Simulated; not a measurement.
# Si31NaC31: the cost of one run

Program: an electronic-structure code, PAW, plane waves. These are calculated values, not measurements.

**1. The starting cell**

63 atoms (31 Si, 1 Na, 31 C); a = 8.714 Å, b = 8.714 Å, c = 8.714 Å, α = 90.00°, β = 90.00°, γ = 90.00°. All atoms were shaken off their sites by about 0.02 Å along each axis. Defect site 1: (0.500, 0.500, 0.500). Defect site 2: (0.125, 0.625, 0.625). Starting moments add up to 1 μB.

Plan of the steps: (2) PBEsol relaxation at the single k point (¼, ¼, ¼), on 8 threads of Arm Neoverse-V1; (3) HSE06 single point at the single k point (¼, ¼, ¼), on 8 threads of Arm Neoverse-V1; (4) r²SCAN single point at the single k point (¼, ¼, ¼), on 8 threads of Arm Neoverse-V1.

**2. PBEsol relaxation in the fixed cell**

The input, in.yaml:

```yaml
crystal:
  lattice:
    - [8.713706, 0.000000, 0.000000]
    - [0.000000, 8.713706, 0.000000]
    - [0.000000, 0.000000, 8.713706]
  atoms:
    - { symbol: Si, position: [0.999105, 0.995544, 0.000250] }
    - { symbol: Si, position: [0.002300, 0.998483, 0.503541] }
    - { symbol: Si, position: [0.998166, 0.504939, 0.998936] }
    - { symbol: Si, position: [0.000411, 0.497031, 0.502292], spin: 0.111 }
    - { symbol: Si, position: [0.503177, 0.000887, 0.999087] }
    - { symbol: Si, position: [0.501764, 0.994219, 0.499947] }
    - { symbol: Si, position: [0.499757, 0.498097, 0.999374] }
    - { symbol: Si, position: [0.253030, 0.252694, 0.997657] }
    - { symbol: Si, position: [0.246428, 0.249814, 0.499503] }
    - { symbol: Si, position: [0.255892, 0.753016, 0.996974] }
    - { symbol: Si, position: [0.247440, 0.751122, 0.499380], spin: 0.111 }
    - { symbol: Si, position: [0.749216, 0.243881, 0.998204] }
    - { symbol: Si, position: [0.752115, 0.253011, 0.498127] }
    - { symbol: Si, position: [0.748475, 0.748161, 0.000752] }
    - { symbol: Si, position: [0.749096, 0.748857, 0.500376] }
    - { symbol: Si, position: [0.248795, 0.003079, 0.252863] }
    - { symbol: Si, position: [0.247672, 0.999226, 0.748245] }
    - { symbol: Si, position: [0.249693, 0.503179, 0.249913] }
    - { symbol: Si, position: [0.245676, 0.494394, 0.746059], spin: 0.111 }
    - { symbol: Si, position: [0.745242, 0.002955, 0.249058] }
    - { symbol: Si, position: [0.749049, 0.001207, 0.750166] }
    - { symbol: Si, position: [0.753793, 0.502161, 0.251322] }
    - { symbol: Si, position: [0.751280, 0.501030, 0.749201] }
    - { symbol: Si, position: [0.004246, 0.246305, 0.247159] }
    - { symbol: Si, position: [0.999006, 0.251552, 0.750364] }
    - { symbol: Si, position: [0.999816, 0.751076, 0.248566] }
    - { symbol: Si, position: [0.002699, 0.752756, 0.750429], spin: 0.111 }
    - { symbol: Si, position: [0.503158, 0.243793, 0.249578] }
    - { symbol: Si, position: [0.497108, 0.250356, 0.746960] }
    - { symbol: Si, position: [0.499033, 0.750008, 0.250297] }
    - { symbol: Si, position: [0.506239, 0.751284, 0.752872] }
    - { symbol: Na, position: [0.499640, 0.491603, 0.497440], spin: 0.111 }
    - { symbol: C, position: [0.123081, 0.123138, 0.123367] }
    - { symbol: C, position: [0.124849, 0.124337, 0.617457] }
    - { symbol: C, position: [0.124942, 0.623172, 0.126562] }
    - { symbol: C, position: [0.625756, 0.125110, 0.124734] }
    - { symbol: C, position: [0.618834, 0.126607, 0.628122] }
    - { symbol: C, position: [0.626507, 0.627805, 0.123536] }
    - { symbol: C, position: [0.625148, 0.629916, 0.627995], spin: 0.111 }
    - { symbol: C, position: [0.373312, 0.373038, 0.125722] }
    - { symbol: C, position: [0.373536, 0.375011, 0.625952], spin: 0.111 }
    - { symbol: C, position: [0.373374, 0.873894, 0.125785] }
    - { symbol: C, position: [0.375156, 0.875457, 0.625022] }
    - { symbol: C, position: [0.875113, 0.377108, 0.126418] }
    - { symbol: C, position: [0.874061, 0.375075, 0.625976] }
    - { symbol: C, position: [0.876937, 0.875616, 0.121520] }
    - { symbol: C, position: [0.874843, 0.875804, 0.622935] }
    - { symbol: C, position: [0.377194, 0.125288, 0.376605] }
    - { symbol: C, position: [0.377154, 0.122317, 0.876620] }
    - { symbol: C, position: [0.376582, 0.624259, 0.373305], spin: 0.111 }
    - { symbol: C, position: [0.375444, 0.624282, 0.874050] }
    - { symbol: C, position: [0.873744, 0.123485, 0.377939] }
    - { symbol: C, position: [0.874460, 0.126330, 0.875514] }
    - { symbol: C, position: [0.875601, 0.627102, 0.379316] }
    - { symbol: C, position: [0.878845, 0.621484, 0.875701] }
    - { symbol: C, position: [0.124769, 0.373978, 0.380069] }
    - { symbol: C, position: [0.126670, 0.371049, 0.872490] }
    - { symbol: C, position: [0.127870, 0.873183, 0.371510] }
    - { symbol: C, position: [0.124520, 0.878566, 0.870873] }
    - { symbol: C, position: [0.624796, 0.377035, 0.376753], spin: 0.111 }
    - { symbol: C, position: [0.626469, 0.373621, 0.871390] }
    - { symbol: C, position: [0.623726, 0.874881, 0.372407] }
    - { symbol: C, position: [0.627375, 0.876270, 0.873634] }
  symmetry: { detect: false }
kpoints:
  mp_grid: { grid: [1, 1, 1], shift: [0.25, 0.25, 0.25] }
hamiltonian:
  xc: pbesol
magnetization:
  spin_polarized: true
scf:
  occupations: { method: fermi_dirac, width: 0.01 }
relax:
  f_tol: 0.03
  max_steps: 80
  escape_saddle: false
  adjacent_minimum: "off"
output:
  forces: true
  eigenvalues: true
  populations: true
```

Launch:

```
$ dft run in.yaml --threads 8 --pin off --max-ram 13300MiB --runs-dir r --events-out ev --progress --plain
```

What time and memory should one allow on 8 threads of Arm Neoverse-V1, shared host?

About 52 s, with a peak of 1.7 GiB.
